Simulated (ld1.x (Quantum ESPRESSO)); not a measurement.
# Pseudopotential generation for Mo: PAW, LDA (PZ), part 2 of 2

Task: generate the file, and judge it by its errors in other configurations, its logarithmic derivatives, its ghosts and its cutoff.

ld1.x (Quantum ESPRESSO) 7.5; LDA (PZ), non-relativistic. Step numbers count through all parts.

## (3) Configuration tests

Mo.test.in

```
 &input
   title='Mo', zed=42., rel=0, dft='PZ', iswitch=2,
   config='[Kr] 4d5 5s0.5 5p0.5'
 /
 &test
   file_pseudo='Mo.UPF', nconf=10,
   configts(1)='4s2 4p6 4d5 5s0.5 5p0.5',
   configts(2)='4s2 4p6 4d5 5s1 5p0',
   configts(3)='4s2 4p6 4d5 5s0 5p0',
   configts(4)='4s2 4p6 4d4 5s0 5p0',
   configts(5)='4s2 4p6 4d5 5s0.5 5p0',
   configts(6)='4s2 4p6 4d6 5s0 5p0',
   configts(7)='4s2 4p6 4d4 5s2 5p0',
   configts(8)='4s2 4p5 4d5 5s1 5p0',
   configts(9)='4s2 4p6 4d5 5s0.5 5p0.5', lsdts(9)=1,
   configts(10)='4s2 4p6 4d5 5s1 5p0', lsdts(10)=1
 /
```

Started as:

```sh
ld1.x < Mo.test.in > Mo.test.out
```

Mo.test.out, the pseudopotential blocks:

```text
     ---------------------- Testing the pseudopotential ----------------------

     Mo

     atomic number is 42.00   valence charge is 14.00
     dft =SLA  PZ   NOGX NOGC   lsd =0 sic =0 latt =0  beta=0.20 tr2=1.0E-14
     mesh =1229 r(mesh) = 100.71859 xmin = -7.00 dx = 0.01250

     n l     nl             e AE (Ry)        e PS (Ry)    De AE-PS (Ry)
     1 0     4S   1( 2.00)       -4.51846       -4.51846        0.00000
     2 1     4P   1( 6.00)       -2.82919       -2.82919        0.00000
     3 2     4D   1( 5.00)       -0.35317       -0.35317        0.00000
     2 0     5S   1( 0.50)       -0.32954       -0.32954        0.00000
     3 1     5P   1( 0.50)       -0.11307       -0.11307        0.00000

     eps = 4.8E-15  iter =  4

     Etot =   -7945.883035 Ry,   -3972.941517 Ha, -108109.246165 eV
     Etotps =  -349.380700 Ry,    -174.690350 Ha,   -4753.566592 eV

     Ekin =     190.073429 Ry,      95.036715 Ha,    2586.080747 eV
     Encl =    -416.926497 Ry,    -208.463249 Ha,   -5672.573973 eV
     Ehrt =     111.783139 Ry,      55.891569 Ha,    1520.887082 eV
     Ecxc =    -234.310771 Ry,    -117.155386 Ha,   -3187.960447 eV
     (Ecc =      -0.122447 Ry,      -0.061224 Ha,      -1.665977 eV)

     ---------------------- End of pseudopotential test ----------------------

     ---------------------- Testing the pseudopotential ----------------------

     Mo

     atomic number is 42.00   valence charge is 14.00
     dft =SLA  PZ   NOGX NOGC   lsd =0 sic =0 latt =0  beta=0.20 tr2=1.0E-14
     mesh =1229 r(mesh) = 100.71859 xmin = -7.00 dx = 0.01250

     n l     nl             e AE (Ry)        e PS (Ry)    De AE-PS (Ry)
     1 0     4S   1( 2.00)       -4.46934       -4.46940        0.00006
     2 1     4P   1( 6.00)       -2.77981       -2.77988        0.00006
     3 2     4D   1( 5.00)       -0.30679       -0.30678       -0.00000
     2 0     5S   1( 1.00)       -0.29642       -0.29642        0.00000
     3 1     5P   1( 0.00)       -0.08469       -0.08469        0.00000

     eps = 8.7E-15  iter =  9

     Etot =   -7945.989895 Ry,   -3972.994947 Ha, -108110.700069 eV
     Etotps =  -349.487562 Ry,    -174.743781 Ha,   -4755.020517 eV
     dEtot_ae =      -0.106860 Ry
     dEtot_ps =      -0.106862 Ry,   Delta E=       0.000002 Ry

     Ekin =     190.143167 Ry,      95.071584 Ha,    2587.029586 eV
     Encl =    -417.728855 Ry,    -208.864428 Ha,   -5683.490613 eV
     Ehrt =     112.453989 Ry,      56.226995 Ha,    1530.014469 eV
     Ecxc =    -234.355863 Ry,    -117.177932 Ha,   -3188.573958 eV
     (Ecc =      -0.122447 Ry,      -0.061224 Ha,      -1.665977 eV)

     ---------------------- End of pseudopotential test ----------------------

     ---------------------- Testing the pseudopotential ----------------------

     Mo

     atomic number is 42.00   valence charge is 14.00
     dft =SLA  PZ   NOGX NOGC   lsd =0 sic =0 latt =0  beta=0.20 tr2=1.0E-14
     mesh =1229 r(mesh) = 100.71859 xmin = -7.00 dx = 0.01250

     n l     nl             e AE (Ry)        e PS (Ry)    De AE-PS (Ry)
     1 0     4S   1( 2.00)       -4.96510       -4.96456       -0.00054
     2 1     4P   1( 6.00)       -3.27725       -3.27643       -0.00081
     3 2     4D   1( 5.00)       -0.79443       -0.79454        0.00011
     2 0     5S   1( 0.00)       -0.71088       -0.71073       -0.00016
     3 1     5P   1( 0.00)       -0.43610       -0.43590       -0.00019

     eps = 8.2E-15  iter = 11

     Etot =   -7945.489826 Ry,   -3972.744913 Ha, -108103.896286 eV
     Etotps =  -348.987559 Ry,    -174.493780 Ha,   -4748.217637 eV
     dEtot_ae =       0.393209 Ry
     dEtot_ps =       0.393141 Ry,   Delta E=       0.000068 Ry

     Ekin =     189.922239 Ry,      94.961120 Ha,    2584.023703 eV
     Encl =    -410.587852 Ry,    -205.293926 Ha,   -5586.332319 eV
     Ehrt =     105.759329 Ry,      52.879665 Ha,    1438.928977 eV
     Ecxc =    -234.081275 Ry,    -117.040638 Ha,   -3184.837997 eV
     (Ecc =      -0.122447 Ry,      -0.061224 Ha,      -1.665977 eV)

     ---------------------- End of pseudopotential test ----------------------

     ---------------------- Testing the pseudopotential ----------------------

     Mo

     atomic number is 42.00   valence charge is 14.00
     dft =SLA  PZ   NOGX NOGC   lsd =0 sic =0 latt =0  beta=0.20 tr2=1.0E-14
     mesh =1229 r(mesh) = 100.71859 xmin = -7.00 dx = 0.01250

     n l     nl             e AE (Ry)        e PS (Ry)    De AE-PS (Ry)
     1 0     4S   1( 2.00)       -5.82538       -5.82569        0.00031
     2 1     4P   1( 6.00)       -4.12585       -4.12639        0.00054
     3 2     4D   1( 4.00)       -1.56862       -1.56842       -0.00019
     2 0     5S   1( 0.00)       -1.28087       -1.28092        0.00005
     3 1     5P   1( 0.00)       -0.93086       -0.93295        0.00209

     eps = 3.2E-15  iter = 13

     Etot =   -7944.319817 Ry,   -3972.159909 Ha, -108087.977503 eV
     Etotps =  -347.817507 Ry,    -173.908754 Ha,   -4732.298263 eV
     dEtot_ae =       1.563218 Ry
     dEtot_ps =       1.563193 Ry,   Delta E=       0.000025 Ry

     Ekin =     188.327010 Ry,      94.163505 Ha,    2562.319504 eV
     Encl =    -398.066903 Ry,    -199.033451 Ha,   -5415.976122 eV
     Ehrt =      95.240493 Ry,      47.620246 Ha,    1295.812920 eV
     Ecxc =    -233.318107 Ry,    -116.659054 Ha,   -3174.454565 eV
     (Ecc =      -0.122447 Ry,      -0.061224 Ha,      -1.665977 eV)

     ---------------------- End of pseudopotential test ----------------------

     ---------------------- Testing the pseudopotential ----------------------

     Mo

     atomic number is 42.00   valence charge is 14.00
     dft =SLA  PZ   NOGX NOGC   lsd =0 sic =0 latt =0  beta=0.20 tr2=1.0E-14
     mesh =1229 r(mesh) = 100.71859 xmin = -7.00 dx = 0.01250

     n l     nl             e AE (Ry)        e PS (Ry)    De AE-PS (Ry)
     1 0     4S   1( 2.00)       -4.70597       -4.70576       -0.00021
     2 1     4P   1( 6.00)       -3.01735       -3.01701       -0.00034
     3 2     4D   1( 5.00)       -0.54072       -0.54077        0.00005
     2 0     5S   1( 0.50)       -0.49824       -0.49819       -0.00006
     3 1     5P   1( 0.00)       -0.25423       -0.25416       -0.00006

     eps = 8.9E-15  iter = 12

     Etot =   -7945.791828 Ry,   -3972.895914 Ha, -108108.005236 eV
     Etotps =  -349.289505 Ry,    -174.644753 Ha,   -4752.325820 eV
     dEtot_ae =       0.091207 Ry
     dEtot_ps =       0.091195 Ry,   Delta E=       0.000012 Ry

     Ekin =     190.075834 Ry,      95.037917 Ha,    2586.113465 eV
     Encl =    -414.340944 Ry,    -207.170472 Ha,   -5637.395732 eV
     Ehrt =     109.197294 Ry,      54.598647 Ha,    1485.704873 eV
     Ecxc =    -234.221689 Ry,    -117.110845 Ha,   -3186.748426 eV
     (Ecc =      -0.122447 Ry,      -0.061224 Ha,      -1.665977 eV)

     ---------------------- End of pseudopotential test ----------------------

     ---------------------- Testing the pseudopotential ----------------------

     Mo

     atomic number is 42.00   valence charge is 14.00
     dft =SLA  PZ   NOGX NOGC   lsd =0 sic =0 latt =0  beta=0.20 tr2=1.0E-14
     mesh =1229 r(mesh) = 100.71859 xmin = -7.00 dx = 0.01250

     n l     nl             e AE (Ry)        e PS (Ry)    De AE-PS (Ry)
     1 0     4S   1( 2.00)       -4.29893       -4.29807       -0.00086
     2 1     4P   1( 6.00)       -2.61592       -2.61470       -0.00121
     3 2     4D   1( 6.00)       -0.18649       -0.18647       -0.00002
     2 0     5S   1( 0.00)       -0.24539       -0.24520       -0.00020
     3 1     5P   1( 0.00)       -0.05688       -0.05680       -0.00008

     eps = 2.4E-15  iter = 13

     Etot =   -7945.963469 Ry,   -3972.981735 Ha, -108110.340532 eV
     Etotps =  -349.461250 Ry,    -174.730625 Ha,   -4754.662529 eV
     dEtot_ae =      -0.080435 Ry
     dEtot_ps =      -0.080550 Ry,   Delta E=       0.000115 Ry

     Ekin =     190.359009 Ry,      95.179504 Ha,    2589.966255 eV
     Encl =    -419.775688 Ry,    -209.887844 Ha,   -5711.339192 eV
     Ehrt =     114.548660 Ry,      57.274330 Ha,    1558.513913 eV
     Ecxc =    -234.593231 Ry,    -117.296615 Ha,   -3191.803505 eV
     (Ecc =      -0.122447 Ry,      -0.061224 Ha,      -1.665977 eV)

     ---------------------- End of pseudopotential test ----------------------

     ---------------------- Testing the pseudopotential ----------------------

     Mo

     atomic number is 42.00   valence charge is 14.00
     dft =SLA  PZ   NOGX NOGC   lsd =0 sic =0 latt =0  beta=0.20 tr2=1.0E-14
     mesh =1229 r(mesh) = 100.71859 xmin = -7.00 dx = 0.01250

     n l     nl             e AE (Ry)        e PS (Ry)    De AE-PS (Ry)
     1 0     4S   1( 2.00)       -4.68463       -4.68556        0.00093
     2 1     4P   1( 6.00)       -2.98588       -2.98760        0.00172
     3 2     4D   1( 4.00)       -0.46129       -0.46071       -0.00058
     2 0     5S   1( 2.00)       -0.35633       -0.35651        0.00018
     3 1     5P   1( 0.00)       -0.11725       -0.11768        0.00044

     eps = 6.4E-15  iter = 12

     Etot =   -7945.934258 Ry,   -3972.967129 Ha, -108109.943095 eV
     Etotps =  -349.432236 Ry,    -174.716118 Ha,   -4754.267774 eV
     dEtot_ae =      -0.051223 Ry
     dEtot_ps =      -0.051536 Ry,   Delta E=       0.000313 Ry

     Ekin =     189.582042 Ry,      94.791021 Ha,    2579.395086 eV
     Encl =    -414.867246 Ry,    -207.433623 Ha,   -5644.556439 eV
     Ehrt =     109.901437 Ry,      54.950718 Ha,    1495.285224 eV
     Ecxc =    -234.048469 Ry,    -117.024235 Ha,   -3184.391646 eV
     (Ecc =      -0.122447 Ry,      -0.061224 Ha,      -1.665977 eV)

     ---------------------- End of pseudopotential test ----------------------

     ---------------------- Testing the pseudopotential ----------------------

     Mo

     atomic number is 42.00   valence charge is 14.00
     dft =SLA  PZ   NOGX NOGC   lsd =0 sic =0 latt =0  beta=0.20 tr2=1.0E-14
     mesh =1229 r(mesh) = 100.71859 xmin = -7.00 dx = 0.01250

     n l     nl             e AE (Ry)        e PS (Ry)    De AE-PS (Ry)
     1 0     4S   1( 2.00)       -5.33909       -5.33785       -0.00124
     2 1     4P   1( 5.00)       -3.62837       -3.62558       -0.00279
     3 2     4D   1( 5.00)       -1.05083       -1.05248        0.00165
     2 0     5S   1( 1.00)       -0.81606       -0.81545       -0.00062
     3 1     5P   1( 0.00)       -0.51340       -0.51291       -0.00049

     eps = 4.3E-16  iter = 15

     Etot =   -7942.802466 Ry,   -3971.401233 Ha, -108067.332890 eV
     Etotps =  -346.301741 Ry,    -173.150871 Ha,   -4711.675217 eV
     dEtot_ae =       3.080569 Ry
     dEtot_ps =       3.078959 Ry,   Delta E=       0.001610 Ry

     Ekin =     186.870039 Ry,      93.435020 Ha,    2542.496408 eV
     Encl =    -401.320673 Ry,    -200.660336 Ha,   -5460.245915 eV
     Ehrt =     101.595391 Ry,      50.797696 Ha,    1382.275714 eV
     Ecxc =    -233.446499 Ry,    -116.723249 Ha,   -3176.201425 eV
     (Ecc =      -0.122447 Ry,      -0.061224 Ha,      -1.665977 eV)

     ---------------------- End of pseudopotential test ----------------------

     ---------------------- Testing the pseudopotential ----------------------

     Mo

     atomic number is 42.00   valence charge is 14.00
     dft =SLA  PZ   NOGX NOGC   lsd =1 sic =0 latt =0  beta=0.20 tr2=1.0E-14
     mesh =1229 r(mesh) = 100.71859 xmin = -7.00 dx = 0.01250

     n l     nl             e AE (Ry)        e PS (Ry)    De AE-PS (Ry)
     1 0     4S   1( 1.00)       -4.55698       -4.55573       -0.00124
     2 1     4P   1( 3.00)       -2.87315       -2.87176       -0.00139
     3 2     4D   1( 5.00)       -0.40441       -0.40446        0.00004
     2 0     5S   1( 0.50)       -0.36263       -0.36268        0.00004
     3 1     5P   1( 0.50)       -0.13104       -0.13094       -0.00009
     1 0     4S   2( 1.00)       -4.37062       -4.36936       -0.00126
     2 1     4P   2( 3.00)       -2.67494       -2.67424       -0.00070
     3 2     4D   2( 0.00)       -0.19207       -0.19118       -0.00089
     2 0     5S   2( 0.00)       -0.20818       -0.20797       -0.00021
     3 1     5P   2( 0.00)       -0.04132       -0.04135        0.00002

     eps = 9.7E-15  iter = 22

     Etot =   -7946.160526 Ry,   -3973.080263 Ha, -108113.021617 eV
     Etotps =  -349.659110 Ry,    -174.829555 Ha,   -4757.354544 eV
     dEtot_ae =      -0.277491 Ry
     dEtot_ps =      -0.278409 Ry,   Delta E=       0.000919 Ry

     Ekin =     190.653297 Ry,      95.326648 Ha,    2593.970248 eV
     Encl =    -418.013020 Ry,    -209.006510 Ha,   -5687.356878 eV
     Ehrt =     112.366034 Ry,      56.183017 Ha,    1528.817779 eV
     Ecxc =    -234.665420 Ry,    -117.332710 Ha,   -3192.785694 eV
     (Ecc =      -0.122447 Ry,      -0.061224 Ha,      -1.665977 eV)

     ---------------------- End of pseudopotential test ----------------------

     ---------------------- Testing the pseudopotential ----------------------

     Mo

     atomic number is 42.00   valence charge is 14.00
     dft =SLA  PZ   NOGX NOGC   lsd =1 sic =0 latt =0  beta=0.20 tr2=1.0E-14
     mesh =1229 r(mesh) = 100.71859 xmin = -7.00 dx = 0.01250

     n l     nl             e AE (Ry)        e PS (Ry)    De AE-PS (Ry)
     1 0     4S   1( 1.00)       -4.50880       -4.50757       -0.00123
     2 1     4P   1( 3.00)       -2.82486       -2.82347       -0.00140
     3 2     4D   1( 5.00)       -0.36003       -0.36009        0.00006
     2 0     5S   1( 1.00)       -0.33154       -0.33156        0.00002
     3 1     5P   1( 0.00)       -0.10283       -0.10270       -0.00013
     1 0     4S   2( 1.00)       -4.32334       -4.32213       -0.00121
     2 1     4P   2( 3.00)       -2.62719       -2.62653       -0.00066
     3 2     4D   2( 0.00)       -0.14614       -0.14524       -0.00090
     2 0     5S   2( 0.00)       -0.17622       -0.17599       -0.00022
     3 1     5P   2( 0.00)       -0.01843       -0.01846        0.00002

     eps = 9.0E-15  iter = 17

     Etot =   -7946.275432 Ry,   -3973.137716 Ha, -108114.584997 eV
     Etotps =  -349.774085 Ry,    -174.887043 Ha,   -4758.918867 eV
     dEtot_ae =      -0.392397 Ry
     dEtot_ps =      -0.393385 Ry,   Delta E=       0.000988 Ry

     Ekin =     190.758291 Ry,      95.379146 Ha,    2595.398771 eV
     Encl =    -418.830590 Ry,    -209.415295 Ha,   -5698.480478 eV
     Ehrt =     113.018165 Ry,      56.509082 Ha,    1537.690468 eV
     Ecxc =    -234.719951 Ry,    -117.359976 Ha,   -3193.527628 eV
     (Ecc =      -0.122447 Ry,      -0.061224 Ha,      -1.665977 eV)

     ---------------------- End of pseudopotential test ----------------------
```

The tests as a table, with energies relative to 4s2 4p6 4d5 5s0.5 5p0.5. Spin-polarised rows fill open shells by Hund's rule and count from the unpolarised reference.

| valence configuration | charge | ΔE all-electron (eV) | error AE − PS (meV) |
| --- | --- | --- | --- |
| 4s2 4p6 4d5 5s1 5p0 | 0 | -1.454 | 0.0 |
| 4s2 4p6 4d5 5s0 5p0 | +1 | 5.350 | +0.9 |
| 4s2 4p6 4d4 5s0 5p0 | +2 | 21.269 | +0.3 |
| 4s2 4p6 4d5 5s0.5 5p0 | +0.5 | 1.241 | +0.2 |
| 4s2 4p6 4d6 5s0 5p0 | 0 | -1.094 | +1.6 |
| 4s2 4p6 4d4 5s2 5p0 | 0 | -0.697 | +4.3 |
| 4s2 4p5 4d5 5s1 5p0 | +1 | 41.913 | +22 |
| 4s2 4p6 4d5 5s0.5 5p0.5 (spin-polarised) | 0 | -3.775 | +13 |
| 4s2 4p6 4d5 5s1 5p0 (spin-polarised) | 0 | -5.339 | +13 |

## (4) Does it scatter like the atom?

Taken from the files of the generation run. The phase is arctan(r·u′/u) with u = r·R, unwrapped, with energies in Ry. A pole is an energy at which the radial function vanishes at the test radius. The pseudo phase is shifted by a multiple of π to meet the all-electron one at the reference energy. Levels narrower than the energy grid can be missing from the poles. Left out: p, where the overlap operator is not positive , so their phases aren't trusted. The last column is the largest difference on the grid between −1 and +1 Ry.

```tsv
channel	radius (bohr)	reference (Ry)	poles AE	poles PS	window around the reference with phases within 0.05 rad (Ry)	largest difference near zero (rad)
s	2.51	-0.33	-4.45, 3.46	-4.45, 3.52	the whole range	0.001
d	2.51	-0.35	0.27	0.27	the whole range	0.000
```

Phases (rad) along the scan:

| E (Ry) | s AE | s PS | d AE | d PS |
| --- | --- | --- | --- | --- |
| -7.00 | 1.401 | 1.401 | 1.418 | 1.418 |
| -6.48 | 1.390 | 1.390 | 1.412 | 1.412 |
| -5.96 | 1.377 | 1.377 | 1.404 | 1.404 |
| -5.44 | 1.355 | 1.355 | 1.396 | 1.396 |
| -4.92 | 1.294 | 1.295 | 1.387 | 1.387 |
| -4.40 | -1.627 | -1.627 | 1.375 | 1.375 |
| -3.88 | -1.756 | -1.756 | 1.361 | 1.361 |
| -3.36 | -1.793 | -1.793 | 1.343 | 1.343 |
| -2.84 | -1.827 | -1.826 | 1.319 | 1.319 |
| -2.32 | -1.867 | -1.867 | 1.284 | 1.284 |
| -1.80 | -1.923 | -1.923 | 1.227 | 1.227 |
| -1.28 | -2.012 | -2.012 | 1.107 | 1.107 |
| -0.76 | -2.176 | -2.176 | 0.636 | 0.636 |
| -0.24 | -2.555 | -2.555 | -1.166 | -1.166 |
| 0.28 | -3.416 | -3.415 | -1.573 | -1.573 |
| 0.80 | -4.120 | -4.119 | -1.709 | -1.709 |
| 1.32 | -4.404 | -4.402 | -1.810 | -1.811 |
| 1.84 | -4.537 | -4.536 | -1.934 | -1.935 |
| 2.36 | -4.615 | -4.613 | -2.155 | -2.157 |
| 2.88 | -4.668 | -4.665 | -2.719 | -2.729 |
| 3.40 | -4.708 | -4.705 | -3.748 | -3.761 |
| 3.92 | -4.742 | -4.737 | -4.255 | -4.263 |
| 4.44 | -4.773 | -4.767 | -4.451 | -4.456 |
| 4.96 | -4.804 | -4.796 | -4.551 | -4.554 |

## (5) Plane-wave convergence, by spherical Bessel functions

This step uses the generator's waves and projectors in a separate script. Basis: spherical Bessel functions vanishing at 20 bohr, q² up to the cutoff; potential fixed at the reference.

No cutoffs are read. The overlap operator is not positive in p (lowest eigenvalue -0.702), so the test is not defined there. The ghost test is not conclusive.

## (6) Results

The summary covers parts 1 to 2.

```
                                                quantity                             value
                                                 cutoffs                    not determined
                                            bound ghosts                    not determined
         largest test error (AE − PS), unpolarised tests  +22 meV, for 4s2 4p5 4d5 5s1 5p0
largest phase difference near zero energy, channels read                         0.001 rad
         lowest eigenvalue of the overlap (Bessel basis)                        -0.702 (p)
```

**Reading.** The overlap operator is not positive definite in p, so a plane-wave run would break down once the basis is large enough. By total energies transferability is good: the largest error is 22 meV on 41.9 eV, for 4s2 4p5 4d5 5s1 5p0. No cutoffs are read. Ghosts could not be judged. Near zero energy the phases of the channels with partial waves that could be evaluated agree within 0.001 rad. These are tests on the free atom; a crystal test is still owed.

Run time: the run behind this needed 3 s of wall time on one thread (processor not recorded).
